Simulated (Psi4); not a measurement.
# PBE/def2-TZVP (density fitting, core potential, sweep point 4) run of C4H14AuClP2 (SMILES C[PH](C)->[Au]([Cl])<-[PH](C)C)

Aim: the vertical electron affinity of C4H14AuClP2 at PBE/def2-TZVP (density fitting, core potential, sweep point 4), from 2 runs. 

The calculation is run with Psi4 1.11.

4 further runs of the same task are left out: 4 set aside as unsound or not needed.

### 1 The system as given

C4H14AuClP2 has 22 atoms, charge 0, and is taken as a singlet. As SMILES, `C[PH](C)->[Au]([Cl])<-[PH](C)C`. Geometry: a GFN2-xTB relaxation, a rough one for these elements and not checked as a minimum. This is one conformer, not always the lowest.

Some bond lengths: Au1–P2 2.255 Å, P2–C3 1.821 Å, P2–C4 1.821 Å, Au1–P12 2.855 Å, P12–C13 1.835 Å, P12–C14 1.835 Å, Au1–Cl22 2.277 Å, P2–H5 1.384 Å, C3–H6 1.090 Å, C3–H7 1.090 Å, C3–H8 1.091 Å, C4–H9 1.091 Å, C4–H10 1.089 Å, C4–H11 1.090 Å, P12–H15 1.406 Å, C13–H16 1.089 Å. Some angles: Au1–P2–C3 117.0°, Au1–P2–C4 117.2°, C3–P2–C4 103.4°, P2–Au1–P12 91.1°, P2–Au1–Cl22 175.5°, P12–Au1–Cl22 93.4°, Au1–P12–C13 94.5°, Au1–P12–C14 94.4°, C13–P12–C14 98.9°, Au1–P2–H5 115.9°.

### 2 The energy at PBE/def2-TZVP (density fitting, core potential, sweep point 4)

The input, c4h14auclp2.in:

```
memory 3300 mb

molecule molecule1 {
  0 1
  Au     0.124600     0.013160    -1.372840
  P      1.851530     0.004650     0.076960
  C      2.970500    -1.430900     0.021010
  C      2.987360     1.427330     0.025970
  H      1.513970     0.004020     1.418780
  H      2.389690    -2.335410     0.198900
  H      3.760780    -1.342710     0.766880
  H      3.408150    -1.487360    -0.976700
  H      3.424690     1.483060    -0.971820
  H      2.417330     2.337690     0.208350
  H      3.777120     1.326550     0.770800
  P     -1.753940    -0.000710     0.776820
  C     -2.744280     1.392620     0.111020
  C     -2.732980    -1.395480     0.097210
  H     -2.350200    -0.009460     2.049630
  H     -2.372380     2.333040     0.515380
  H     -3.795700     1.266420     0.366370
  H     -2.625450     1.392860    -0.972340
  H     -2.614420    -1.383670    -0.986130
  H     -2.353280    -2.336870     0.491980
  H     -3.785330    -1.280530     0.353930
  Cl    -1.497770     0.021710    -2.970140
  symmetry c1
}

set puream true
set scf_type df
set dft_radial_points 50
set dft_spherical_points 194

energy('pbe/def2-TZVP')
```

Started as:

```sh
$ psi4 c4h14auclp2.in c4h14auclp2.out -n 1
```

c4h14auclp2.out:

```text
[...]
    !!!  WARNING: ECP capability is in beta. Please check occupations closely.  !!!
[...]
  Running in c1 symmetry.
[...]
  Nuclear repulsion =  798.121700728961173
[...]
  Multiplicity = 1
[...]
  Nalpha       = 52
  Nbeta        = 52
[...]
    Number of basis functions: 359
[...]
   @DF-RKS iter   1: -1437.69038931334239    2.86912e-01   4.66432e-03 ADIIS/DIIS
[...]
   @DF-RKS iter  10: -1438.98322299894153   -5.90841e-07   5.94926e-07 DIIS
[...]
    Orbital Energies [Eh]
    ---------------------
    Doubly Occupied:
       1A   -100.595444     2A    -76.347837     3A    -76.278757
       4A     -9.912155     5A     -9.912128     6A     -9.865384
       7A     -9.865320     8A     -9.109230     9A     -6.929458
      10A     -6.924130    11A     -6.923868    12A     -6.349651
      13A     -6.282366    14A     -4.565820    15A     -4.565774
      16A     -4.562762    17A     -4.499064    18A     -4.498695
      19A     -4.494115    20A     -4.017783    21A     -2.244755
      22A     -2.222916    23A     -2.221849    24A     -0.724630
      25A     -0.681816    26A     -0.671645    27A     -0.662435
      28A     -0.613597    29A     -0.554079    30A     -0.493899
      31A     -0.436371    32A     -0.422160    33A     -0.400154
      34A     -0.391478    35A     -0.391325    36A     -0.376678
[...]
  @DF-RKS Final Energy: -1438.98322299894153
   => Energetics <=
    Nuclear Repulsion Energy =            798.1217007289611729
    One-Electron Energy =               -3624.2934833973758941
    Two-Electron Energy =                1501.1022515590029798
    DFT Exchange-Correlation Energy =    -113.9136918895297583
    Empirical Dispersion Energy =           0.0000000000000000
    VV10 Nonlocal Energy =                  0.0000000000000000
    Total Energy =                      -1438.9832229989415282
[...]
 Multipole Moments:
 ------------------------------------------------------------------------------------
     Multipole            Electronic (a.u.)      Nuclear  (a.u.)        Total (a.u.)
 ------------------------------------------------------------------------------------
 L = 1.  Multiply by 2.5417464519 to convert [e a0] to [Debye]
 Dipole X            :         25.8040057          -23.8539978            1.9500078
 Dipole Y            :          0.6952473           -0.7093244           -0.0140771
 Dipole Z            :        -75.1590480           77.0282420            1.8691940
 Magnitude           :                                                    2.7012247
[...]
```

It took 30 s on 1 thread of Intel Xeon Platinum 8488C (Sapphire Rapids), shared host; peak memory 2.5 GiB.

### 3 The doublet anion at the same level

The input, c4h14auclp2.inp:

```
memory 3.3 GB

molecule mol {
  -1 2
  Au     0.124600     0.013160    -1.372840
  P      1.851530     0.004650     0.076960
  C      2.970500    -1.430900     0.021010
  C      2.987360     1.427330     0.025970
  H      1.513970     0.004020     1.418780
  H      2.389690    -2.335410     0.198900
  H      3.760780    -1.342710     0.766880
  H      3.408150    -1.487360    -0.976700
  H      3.424690     1.483060    -0.971820
  H      2.417330     2.337690     0.208350
  H      3.777120     1.326550     0.770800
  P     -1.753940    -0.000710     0.776820
  C     -2.744280     1.392620     0.111020
  C     -2.732980    -1.395480     0.097210
  H     -2.350200    -0.009460     2.049630
  H     -2.372380     2.333040     0.515380
  H     -3.795700     1.266420     0.366370
  H     -2.625450     1.392860    -0.972340
  H     -2.614420    -1.383670    -0.986130
  H     -2.353280    -2.336870     0.491980
  H     -3.785330    -1.280530     0.353930
  Cl    -1.497770     0.021710    -2.970140
  units angstrom
  symmetry c1
}

set basis def2-TZVP
set reference uks
set puream true
set scf_type df
set dft_radial_points 50
set dft_spherical_points 194
set maxiter 100

result, w = energy("pbe", return_wfn=True)
print_variables()
```

Started as:

```sh
$ psi4 -n 1 c4h14auclp2.inp c4h14auclp2.out
```

c4h14auclp2.out:

```text
[...]
    !!!  WARNING: ECP capability is in beta. Please check occupations closely.  !!!
[...]
  Running in c1 symmetry.
[...]
  Nuclear repulsion =  798.121700728961173
[...]
  Multiplicity = 2
[...]
  Nalpha       = 53
  Nbeta        = 52
[...]
    Number of basis functions: 359
[...]
   @DF-UKS iter   1: -1437.48014455551834    4.97156e-01   4.87764e-03 DIIS/ADIIS
[...]
   @DF-UKS iter  11: -1438.96042396720304   -1.02780e-07   9.82609e-07 DIIS
[...]
   @S^2 Observed:                7.512814054E-01
[...]
    Orbital Energies [Eh]
    ---------------------
    Alpha Occupied:
       1A   -100.452019     2A    -76.187791     3A    -76.143868
       4A     -9.760827     5A     -9.760386     6A     -9.735952
       7A     -9.735929     8A     -8.965999     9A     -6.785880
      10A     -6.781085    11A     -6.780814    12A     -6.187871
      13A     -6.146181    14A     -4.404441    15A     -4.403819
      16A     -4.401244    17A     -4.363200    18A     -4.362505
      19A     -4.357846    20A     -3.853793    21A     -2.081412
      22A     -2.059792    23A     -2.055855    24A     -0.572868
      25A     -0.545529    26A     -0.535348    27A     -0.515150
      28A     -0.485745    29A     -0.400877    30A     -0.362936
      31A     -0.287455    32A     -0.273899    33A     -0.260868
      34A     -0.252556    35A     -0.249110    36A     -0.247563
[...]
  @DF-UKS Final Energy: -1438.96042396720304
   => Energetics <=
    Nuclear Repulsion Energy =            798.1217007289611729
    One-Electron Energy =               -3639.4544352734096719
    Two-Electron Energy =                1516.4726887611836901
    DFT Exchange-Correlation Energy =    -114.1003781839381048
    Empirical Dispersion Energy =           0.0000000000000000
    VV10 Nonlocal Energy =                  0.0000000000000000
    Total Energy =                      -1438.9604239672030417
[...]
 Multipole Moments:
 ------------------------------------------------------------------------------------
     Multipole            Electronic (a.u.)      Nuclear  (a.u.)        Total (a.u.)
 ------------------------------------------------------------------------------------
 L = 1.  Multiply by 2.5417464519 to convert [e a0] to [Debye]
 Dipole X            :         24.8756415          -23.8539978            1.0216437
 Dipole Y            :          0.7135118           -0.7093244            0.0041874
 Dipole Z            :        -76.1339648           77.0282420            0.8942772
 Magnitude           :                                                    1.3577574
[...]
```

Run time: 47 s. Hardware: 1 thread of Intel Xeon Platinum 8488C (Sapphire Rapids), shared host; peak memory 2.5 GiB.

### 4 Summary of results

At PBE/def2-TZVP (density fitting, core potential, sweep point 4):

| quantity | value |
| --- | --- |
| singlet C4H14AuClP2: total energy | -1438.98322 Eh |
| singlet C4H14AuClP2: dipole moment | 6.87 D |
| singlet C4H14AuClP2: HOMO energy | -4.85 eV |
| singlet C4H14AuClP2: LUMO energy | -1.27 eV |
| singlet C4H14AuClP2: HOMO–LUMO gap | 3.58 eV |
| doublet anion: total energy | -1438.96042 Eh |
| doublet anion: HOMO energy (highest over α and β) | 2.46 eV |
| doublet anion: LUMO energy (lowest over α and β) | 2.66 eV |
| doublet anion: ⟨S²⟩ | 0.751 |
| vertical electron affinity (to the doublet anion) | -0.620 eV |

What this shows: The anion lies 0.62 eV (59.9 kJ/mol) above the neutral: the electron isn't bound at this level, and such a value depends on the basis. Without diffuse functions anions come out too high. The HOMO (doublet anion) lies at positive energy, 2.46 eV, as semi-local functionals often give for anions; only total energies tell whether the electron is bound.
